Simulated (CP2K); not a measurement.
# GeH3 (SMILES [GeH3]): UPBEsol0/DZVP-MOLOPT-SR-GTH (core potential, admm type ADMMS, ngrids 4), part 2 of 2

CP2K 2026.2. The steps go on from the part before.

## Step 3: The distorted shape at the same level

Contents of molecule.inp:

```
&GLOBAL
 PROJECT_NAME molecule
 RUN_TYPE ENERGY_FORCE
 PRINT_LEVEL MEDIUM
&END GLOBAL

&FORCE_EVAL
 METHOD Quickstep
 &DFT
  BASIS_SET_FILE_NAME BASIS_MOLOPT
  BASIS_SET_FILE_NAME BASIS_ADMM_UZH
  POTENTIAL_FILE_NAME POTENTIAL_UZH
  MULTIPLICITY 2
  UKS T
  &QS
   METHOD GPW
   EPS_DEFAULT 1.0E-10
  &END QS
  &MGRID
   CUTOFF 320
   REL_CUTOFF 50
   NGRIDS 4
  &END MGRID
  &POISSON
   PERIODIC NONE
   POISSON_SOLVER WAVELET
  &END POISSON
  &SCF
   SCF_GUESS ATOMIC
   EPS_SCF 1.0E-06
   MAX_SCF 60
   ADDED_MOS 3
   &DIAGONALIZATION
    ALGORITHM STANDARD
   &END DIAGONALIZATION
   &MIXING
    METHOD DIRECT_P_MIXING
    ALPHA 0.4
   &END MIXING
  &END SCF
  &XC
   &XC_FUNCTIONAL
    &HYB_GGA_XC_PBE_SOL0
    &END HYB_GGA_XC_PBE_SOL0
   &END XC_FUNCTIONAL
   &HF
    FRACTION 0.25
    &SCREENING
     EPS_SCHWARZ 1.0E-09
    &END SCREENING
    &MEMORY
     MAX_MEMORY 1050
    &END MEMORY
   &END HF
  &END XC
  &AUXILIARY_DENSITY_MATRIX_METHOD
   ADMM_TYPE ADMMS
   EXCH_CORRECTION_FUNC NONE
  &END AUXILIARY_DENSITY_MATRIX_METHOD
  &PRINT
   &MOMENTS
    PERIODIC F
    REFERENCE COM
    MAX_MOMENT 2
   &END MOMENTS
   &MO ON
    ENERGIES T
    OCCUPATION_NUMBERS T
    NDIGITS 6
    &EACH
     QS_SCF 0
    &END EACH
    ADD_LAST NUMERIC
   &END MO
   &LOWDIN ON
   &END LOWDIN
   &HIRSHFELD OFF
   &END HIRSHFELD
   &OVERLAP_CONDITION ON
   &END OVERLAP_CONDITION
   &KINETIC_ENERGY ON
   &END KINETIC_ENERGY
  &END PRINT
 &END DFT
 &SUBSYS
  &CELL
   ABC 9.7 9.7 9.7
   PERIODIC NONE
  &END CELL
  &COORD
   SCALED T
   Ge   0.53304469   0.50512258   0.46142784
   H    0.61968387   0.52940093   0.59211856
   H    0.38031613   0.35899082   0.49612371
   H    0.47104469   0.64100918   0.40788144
  &END COORD
  &KIND Ge
   BASIS_SET ORB DZVP-MOLOPT-SR-GTH-q4
   BASIS_SET AUX_FIT admm-dzp-q4
   POTENTIAL GTH-PBE0-q4
  &END KIND
  &KIND H
   BASIS_SET ORB DZVP-MOLOPT-SR-GTH-q1
   BASIS_SET AUX_FIT admm-dzp-q1
   POTENTIAL GTH-PBE0-q1
  &END KIND
 &END SUBSYS
 &PRINT
  &FORCES ON
  &END FORCES
 &END PRINT
&END FORCE_EVAL
```

On the command line:

```console
$ OMP_NUM_THREADS=1 cp2k.psmp -i molecule.inp -o molecule.out
```

Standard output:

```text
CP2K| version string:                                       CP2K version 2026.2
 CP2K| Input file name                                              molecule.inp

 GLOBAL| Basis set file name                                        BASIS_MOLOPT
 GLOBAL| Potential file name                                       POTENTIAL_UZH
 GLOBAL| Coordinate file name                                      __STD_INPUT__
 GLOBAL| Method name                                                        CP2K
 GLOBAL| Project name                                                   molecule
 GLOBAL| Run type                                                   ENERGY_FORCE
 GLOBAL| FFT library                                                       FFTW3
 GLOBAL| Diagonalization library                                       ScaLAPACK
 GLOBAL| Global print level                                               MEDIUM
 GLOBAL| Total number of message passing processes                             1
 GLOBAL| Number of threads for this process                                    1
 GLOBAL| CPU model name                                                  UNKNOWN

 CELL| Volume [angstrom^3]:                                           912.673000
 CELL| Vector a [angstrom]:       9.700     0.000     0.000   |a| =     9.700000
 CELL| Vector b [angstrom]:       0.000     9.700     0.000   |b| =     9.700000
 CELL| Vector c [angstrom]:       0.000     0.000     9.700   |c| =     9.700000
 CELL| Angle (b,c), alpha [degree]:                                    90.000000
 CELL| Angle (a,c), beta  [degree]:                                    90.000000
 CELL| Angle (a,b), gamma [degree]:                                    90.000000
 CELL| Numerically orthorhombic:                                             YES
 CELL| Periodicity                                                          NONE

 GENERATE|  Preliminary Number of Bonds generated:                             0
 GENERATE|  Achieved consistency in connectivity generation.

 DFT| Spin unrestricted (spin-polarized) Kohn-Sham calculation               UKS
 DFT| Multiplicity                                                             2
 DFT| Number of spin states                                                    2
 DFT| Charge                                                                   0
 DFT| Self-interaction correction (SIC)                                       NO
 DFT| Cutoffs: density                                              1.000000E-10
 DFT|          gradient                                             1.000000E-10
 DFT|          tau                                                  1.000000E-10
 DFT|          cutoff_smoothing_range                               0.000000E+00
 DFT| XC density smoothing                                                  NONE
 DFT| XC derivatives                                                          PW

 FUNCTIONAL| HYB_GGA_XC_PBE_SOL0:
 FUNCTIONAL| {scale=1.000, spin-polarized}

 QS| Method:                                                                 GPW
 QS| Density plane wave grid type                        NON-SPHERICAL FULLSPACE
 QS| Number of grid levels:                                                    4
 QS| Density cutoff [a.u.]:                                                160.0
 QS| Multi grid cutoff [a.u.]: 1) grid level                               160.0
 QS|                           2) grid level                                53.3
 QS|                           3) grid level                                17.8
 QS|                           4) grid level                                 5.9
 QS| Grid level progression factor:                                          3.0
 QS| Relative density cutoff [a.u.]:                                        25.0
 QS| Interaction thresholds: eps_pgf_orb:                                1.0E-05
 QS|                         eps_filter_matrix:                          0.0E+00
 QS|                         eps_core_charge:                            1.0E-12
 QS|                         eps_rho_gspace:                             1.0E-10
 QS|                         eps_rho_rspace:                             1.0E-10
 QS|                         eps_gvg_rspace:                             1.0E-05
 QS|                         eps_ppl:                                    1.0E-02
 QS|                         eps_ppnl:                                   1.0E-07

 ADMM| Specific ADMM type specified                                        ADMMS
 ADMM| Density matrix purification method                                   NONE
 ADMM| Orbital projection with charge constrain
 ADMM| Use Merlot (2014) scaling model
 ADMM| eps_filter                                                0.000000000
 ADMM| No exchange functional correction term used

 ATOMIC KIND INFORMATION

  1. Atomic kind: Ge                                    Number of atoms:       1

     Orbital Basis Set                                     DZVP-MOLOPT-SR-GTH-q4

       Number of orbital shell sets:                                           1
       Number of orbital shells:                                               5
       Number of primitive Cartesian functions:                                4
       Number of Cartesian basis functions:                                   14
       Number of spherical basis functions:                                   13
       Norm type:                                                              2

     Auxiliary Fit Basis Set                                         admm-dzp-q4

[... 158 lines left out ...]
  Step     Update method      Time    Convergence         Total energy    Change
[... 26 lines left out ...]
  *** SCF run converged in    23 steps ***
[... 8 lines left out ...]
  Core Hamiltonian energy:                                      3.29409128348040
  Hartree energy:                                               5.93830860599919
  Exchange-correlation energy:                                 -1.58768762471641
  Hartree-Fock Exchange energy:                                -0.47152679557441
[... 1 line left out ...]
  Total energy:                                                -5.52092390413186

 MO| ALPHA EIGENVALUES AND OCCUPATION NUMBERS
 MO|
 MO|  Index      Eigenvalue [a.u.]        Eigenvalue [eV]             Occupation
 MO|      1              -0.550646             -14.983840               1.000000
 MO|      2              -0.352802              -9.600222               1.000000
 MO|      3              -0.302116              -8.220994               1.000000
 MO|      4              -0.218023              -5.932717               1.000000
 MO|      5               0.007952               0.216398               0.000000
 MO|      6               0.107437               2.923500               0.000000
 MO|      7               0.113042               3.076020               0.000000
 MO| Sum:                                                               4.000000
 MO| E(Fermi):           -0.218023 a.u.         -5.932717 eV
 MO| Band gap:            0.225976 a.u.          6.149115 eV

 MO| BETA EIGENVALUES AND OCCUPATION NUMBERS
 MO|
 MO|  Index      Eigenvalue [a.u.]        Eigenvalue [eV]             Occupation
 MO|      1              -0.523318             -14.240216               1.000000
 MO|      2              -0.342965              -9.332553               1.000000
 MO|      3              -0.285390              -7.765854               1.000000
 MO|      4              -0.089506              -2.435593               0.000000
 MO|      5               0.029365               0.799064               0.000000
 MO|      6               0.122825               3.342247               0.000000
 MO| Sum:                                                               3.000000
 MO| E(Fermi):           -0.285390 a.u.         -7.765854 eV
 MO| Band gap:            0.195883 a.u.          5.330261 eV

  Integrated spin density:                                          1.0000000000
  Integrated absolute spin density:                                 1.0292337187
  Ideal and single determinant S**2 :                    0.750000       0.751799

 !-----------------------------------------------------------------------------!
                     Mulliken Population Analysis

 #  Atom  Element  Kind  Atomic population (alpha,beta) Net charge  Spin moment
       1     Ge       1         2.609806     1.754463    -0.364270     0.855343
       2     H        2         0.466605     0.435057     0.098338     0.031548
       3     H        2         0.456985     0.375425     0.167590     0.081559
       4     H        2         0.466604     0.435054     0.098342     0.031549
 # Total charge and spin        4.000000     3.000000     0.000000     1.000000

 !-----------------------------------------------------------------------------!
  Electronic kinetic energy:                                   3.04128148969911

 LOWDIN POPULATION ANALYSIS

 #  Atom  Element  Kind  Atomic population (alpha,beta) Net charge  Spin moment
       1     Ge       1         2.290749     1.548530     0.160721     0.742219
       2     H        2         0.594027     0.511447    -0.105474     0.082580
       3     H        2         0.521202     0.428580     0.050218     0.092621
       4     H        2         0.594023     0.511443    -0.105466     0.082580
 # Total charge and spin        4.000000     3.000000    -0.000000     1.000000

 ELECTRIC/MAGNETIC MOMENTS
  Reference Point [Bohr]              9.73961490      9.26249707      8.48544038
  Charges
    Electronic=     -7.00000000    Core=     7.00000000    Total=     0.00000000
  Dipoles are based on the traditional operator.
  Dipole moment [Debye]
    X= -0.8879869E-01 Y=  0.8633698E-01 Z=  0.1239525E+00  Total=      0.1752242
  Quadrupole moment [Debye*Angstrom]
                XX= -0.14245901E+02         XY=  0.53238408E+00         XZ=  0.16020366E+00
                YY= -0.14358601E+02         YZ= -0.37593857E+00         ZZ= -0.14804062E+02

 ENERGY| Total FORCE_EVAL ( QS ) energy [hartree]             -5.520923904132014

 FORCES| Atomic forces [hartree/bohr]
 FORCES|   Atom     x               y               z               |f|
 FORCES|      1 -1.11026817E-01 -7.29900124E-02  4.52912050E-02   1.40377311E-01
 FORCES|      2 -1.09562832E-01  4.02946406E-02 -1.30265329E-01   1.74919204E-01
 FORCES|      3  1.35766856E-01  1.38389079E-01 -2.56978515E-02   1.95562153E-01
 FORCES|      4  8.48196422E-02 -1.05689892E-01  1.10669513E-01   1.74964185E-01
 FORCES| Sum    -3.15151041E-06  3.81489952E-06 -2.46219770E-06
 FORCES| Total atomic force                                       5.52701490E-06

 MEMORY| Estimated peak process memory [MiB]                                 850

 -------------------------------------------------------------------------------
 ----                             MULTIGRID INFO                            ----
 -------------------------------------------------------------------------------
 count for grid        1:           3162          cutoff [a.u.]          160.00
 count for grid        2:           1472          cutoff [a.u.]           53.33
 count for grid        3:           1000          cutoff [a.u.]           17.78
 count for grid        4:            318          cutoff [a.u.]            5.93
 total gridlevel count  :           5952

 -------------------------------------------------------------------------------
 -                                                                             -
 -                                T I M I N G                                  -
 -                                                                             -
 -------------------------------------------------------------------------------
 SUBROUTINE                       CALLS  ASD         SELF TIME        TOTAL TIME
                                MAXIMUM       AVERAGE  MAXIMUM  AVERAGE  MAXIMUM
 CP2K                                 1  1.0    0.098    0.098   50.784   50.784
 qs_forces                            1  2.0    0.000    0.000   50.342   50.342
 qs_energies                          1  3.0    0.000    0.000   48.310   48.310
 scf_env_do_scf                       1  4.0    0.000    0.000   48.010   48.010
 scf_env_do_scf_inner_loop           23  5.0    0.002    0.002   48.010   48.010
 rebuild_ks_matrix                   24  6.9    0.000    0.000   46.375   46.375
 qs_ks_build_kohn_sham_matrix        24  7.9    0.003    0.003   46.375   46.375
 qs_ks_update_qs_env                 23  6.0    0.000    0.000   44.345   44.345
 fft_wrap_pw1pw2                   1561 12.1    0.020    0.020   26.614   26.614
 qs_vxc_create                       96 10.4    0.002    0.002   26.157   26.157
 xc_vxc_pw_create                    24  9.9    0.360    0.360   26.156   26.156
 fft_wrap_pw1pw2_160                841 13.1    0.207    0.207   25.283   25.283
 xc_rho_set_and_dset_create          24 10.9    0.323    0.323   18.298   18.298
 fft3d_s                           1562 14.1   15.879   15.879   15.891   15.891
 calculate_rho_elec                 192 10.2    0.707    0.707   15.071   15.071
 -------------------------------------------------------------------------------

 -------------------------------------------------------------------------------
```

Run time: 51 s. Hardware: 1 thread of Arm Neoverse V2, shared host; peak memory 0.85 GiB.

Atomic charges (e):

```csv
atom,Mulliken,Löwdin
Ge1,-0.364,+0.161
H2,+0.098,-0.105
H3,+0.168,+0.050
H4,+0.098,-0.105
```

## Step 4: Summary of results

The summary covers parts 1 to 2.

At UPBEsol0/DZVP-MOLOPT-SR-GTH (core potential, admm type ADMMS, ngrids 4):

| quantity | value |
| --- | --- |
| first shape: total energy | -5.57676 Eh |
| first shape: dipole moment | 0.05 D |
| first shape: HOMO energy (highest over α and β) | -5.95 eV |
| first shape: LUMO energy (lowest over α and β) | -2.24 eV |
| first shape: ⟨S²⟩ | 0.752 |
| first shape: largest force on an atom | 11.693 eV/Å |
| distorted shape: total energy | -5.52092 Eh |
| distorted shape: dipole moment | 0.18 D |
| distorted shape: HOMO energy (highest over α and β) | -5.93 eV |
| distorted shape: LUMO energy (lowest over α and β) | -2.44 eV |
| distorted shape: ⟨S²⟩ | 0.752 |
| distorted shape: largest force on an atom | 10.056 eV/Å |
| energy change with the Ge1–H3 bond stretched from 1.539 to 2.078 Å | 1.519 eV |

What this shows: With the Ge1–H3 bond stretched from 1.539 to 2.078 Å the energy rises by 1.52 eV (147 kJ/mol). The first shape isn't relaxed at this level, so the change isn't measured from a minimum. The largest force (first shape) is 11.69 eV/Å: too large for a shape near rest, so the state, the set-up or the gradient is in doubt.
